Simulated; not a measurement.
**CH6Si (methylsilane): CAM-B3LYP/def2-TZVP**

Aim: the electronic atomisation energy of CH6Si (methylsilane) at CAM-B3LYP/def2-TZVP, from 4 runs. 

Program for the calculation: unnamed code.

45 further runs of the same task are left out: 45 set aside as unsound or not needed.

## (1) The molecule

CH6Si: 8 atoms, total charge 0, spin state singlet. As SMILES, `C[SiH3]`. Geometry: relaxed at PBE0-D4/def2-TZVP.

Bond lengths: C1–Si2 1.871 Å, C1–H3 1.092 Å, C1–H4 1.092 Å, C1–H5 1.092 Å, Si2–H6 1.488 Å, Si2–H7 1.488 Å, Si2–H8 1.488 Å. Some angles: C1–Si2–H6 110.7°, C1–Si2–H7 110.7°, C1–Si2–H8 110.7°, Si2–C1–H3 110.8°, Si2–C1–H4 110.8°, Si2–C1–H5 110.8°, H6–Si2–H7 108.2°, H6–Si2–H8 108.2°, H7–Si2–H8 108.2°, H3–C1–H4 108.1°.

## (2) The energy at CAM-B3LYP/def2-TZVP

File job.yaml:

```yaml
crystal:
  periodic: [false, false, false]
  atoms:
    - {symbol: C, position_ang: [-0.181500, 0.239740, -0.940300]}
    - {symbol: Si, position_ang: [0.162420, -0.214550, 0.841500]}
    - {symbol: H, position_ang: [-1.240470, 0.112510, -1.175580]}
    - {symbol: H, position_ang: [0.395470, -0.391420, -1.619800]}
    - {symbol: H, position_ang: [0.086600, 1.280720, -1.133860]}
    - {symbol: H, position_ang: [-0.624960, 0.646220, 1.765390]}
    - {symbol: H, position_ang: [1.605560, -0.040010, 1.159870]}
    - {symbol: H, position_ang: [-0.203110, -1.633210, 1.102780]}
basis:
  gaussian:
    orbitals: def2-TZVP
hamiltonian:
  xc: {name: CAM-B3LYP}
accuracy: high
output: {orbitals: {seedname: orbitals}}
```

Run with:

```sh
$ dft run job.yaml --threads 1 --pin off --max-ram 3480MiB --events-out events.jsonl --progress --plain --runs-dir runs
```

The program printed:

```text
Warning: RAYON_NUM_THREADS=1 ignored (pool sized by the plan → 1); use --threads N
Functional definition: CAM-B3LYP
  name "CAM-B3LYP"
  parameter alpha = 0.19
  parameter beta = 0.46
  parameter omega = 0.33/bohr
  parameter ac = 0.81
  exchange = (1 - alpha - beta)*b88_x + beta*b88_x_sr(omega) + alpha*exact_x + beta*exact_x_lr(omega)
  correlation = (1 - ac)*vwn5_c + ac*lyp_c
1981 factors; integrals over basis functions are off by at most 3.8e-9 eV
391 factors; integrals over basis functions are off by at most 2.6e-9 eV
mean field evaluation 1: about -9009.0210 eV, gradient 4.1e1 eV
mean field evaluation 2: about -9009.4079 eV, gradient 3.6e1 eV
mean field evaluation 4: about -9012.6501 eV, gradient 2.7e-1 eV
mean field evaluation 8: about -9012.6484 eV, gradient 1.4e-2 eV
mean field evaluation 16: about -9012.6484 eV, gradient 2.8e-7 eV
mean field -9012.64843500 eV, -331.2087209937 hartree, gradient 1.7e-8 eV, S^2 0.000000; 0 other end points of the search recorded, 0 dependent functions left out
reference -9012.64845481 eV, -331.2087217217 hartree; 13, 13 occupied and 91, 91 virtual orbitals, 1981 factors
Total energy: -9012.64845481 eV, -331.2087217217 hartree
```

Run time: 6.9 s. Hardware: 1 thread of Arm Neoverse V2, shared host; peak memory 0.32 GiB.

## (3) The C atom at the same level

File run.yaml:

```yaml
basis:
  gaussian: {orbitals: def2-TZVP}
crystal:
  periodic: [false, false, false]
  atoms:
    - {symbol: C, position_ang: [0.000000, 0.000000, 0.000000]}
magnetization: {spin_polarized: true, initial_magnetization: 2}
hamiltonian: {xc: {name: CAM-B3LYP}}
accuracy: high
```

Run the same way, it converges to -37.83702 Eh (log not shown).

## (4) The H atom

File molecule.yaml:

```yaml
crystal:
  periodic: [false, false, false]
  atoms:
    - {symbol: H, position_ang: [0.000000, 0.000000, 0.000000]}
basis:
  gaussian: {orbitals: def2-TZVP}
magnetization: {spin_polarized: true, initial_magnetization: 1}
hamiltonian: {xc: {name: CAM-B3LYP}}
accuracy: high
```

Run the same way, it converges to -0.49881 Eh (log not shown).

## (5) The Si atom, same level

File run.yaml:

```yaml
crystal:
  periodic: [false, false, false]
  atoms:
    - symbol: Si
      position_ang: [0.000000, 0.000000, 0.000000]
basis:
  gaussian:
    orbitals: def2-TZVP
magnetization:
  spin_polarized: true
  initial_magnetization: 2
hamiltonian:
  xc: {name: CAM-B3LYP}
accuracy: high
```

Run with:

```sh
$ dft run run.yaml --threads 1 --pin off --max-ram 3480MiB --events-out events.jsonl --progress --plain --runs-dir runs
```

The program printed:

```text
Warning: RAYON_NUM_THREADS=1 ignored (pool sized by the plan → 1); use --threads N
[... 8 set-up lines as earlier in the session ...]
365 factors; integrals over basis functions are off by at most 3.6e-9 eV
149 factors; integrals over basis functions are off by at most 1.2e-9 eV
mean field evaluation 1: about -7874.2857 eV, gradient 2.3e0 eV
mean field evaluation 2: about -7874.3410 eV, gradient 7.4e-1 eV
mean field evaluation 4: about -7874.3452 eV, gradient 3.5e-1 eV
mean field evaluation 8: about -7874.3459 eV, gradient 1.4e-3 eV
mean field evaluation 16: about -7874.3459 eV, gradient 2.3e-7 eV
mean field -7874.34585810 eV, -289.3768728618 hartree, gradient 1.0e-8 eV, S^2 2.004573; 0 other end points of the search recorded, 0 dependent functions left out
reference -7874.34586837 eV, -289.3768732394 hartree; 8, 6 occupied and 29, 31 virtual orbitals, 365 factors
Total energy: -7874.34586837 eV, -289.3768732394 hartree
```

Run time: 1.2 s. Hardware: 1 thread of Arm Neoverse V2, shared host.

## (6) Results

Level: CAM-B3LYP/def2-TZVP.

| quantity | value |
| --- | --- |
| molecule: total energy | -331.20872 Eh |
| molecule: HOMO energy | -10.63 eV |
| molecule: LUMO energy | 1.52 eV |
| molecule: HOMO–LUMO gap | 12.15 eV |
| C atom: total energy | -37.83702 Eh |
| C atom: ⟨S²⟩ | 2.004 |
| H atom: total energy | -0.49881 Eh |
| H atom: ⟨S²⟩ | 0.750 |
| Si atom: total energy | -289.37687 Eh |
| Si atom: ⟨S²⟩ | 2.005 |
| electronic atomisation energy | 27.265 eV |

In words: Taking the molecule apart into free atoms costs 27.26 eV (629 kcal/mol), before zero-point energy and without spin-orbit coupling.
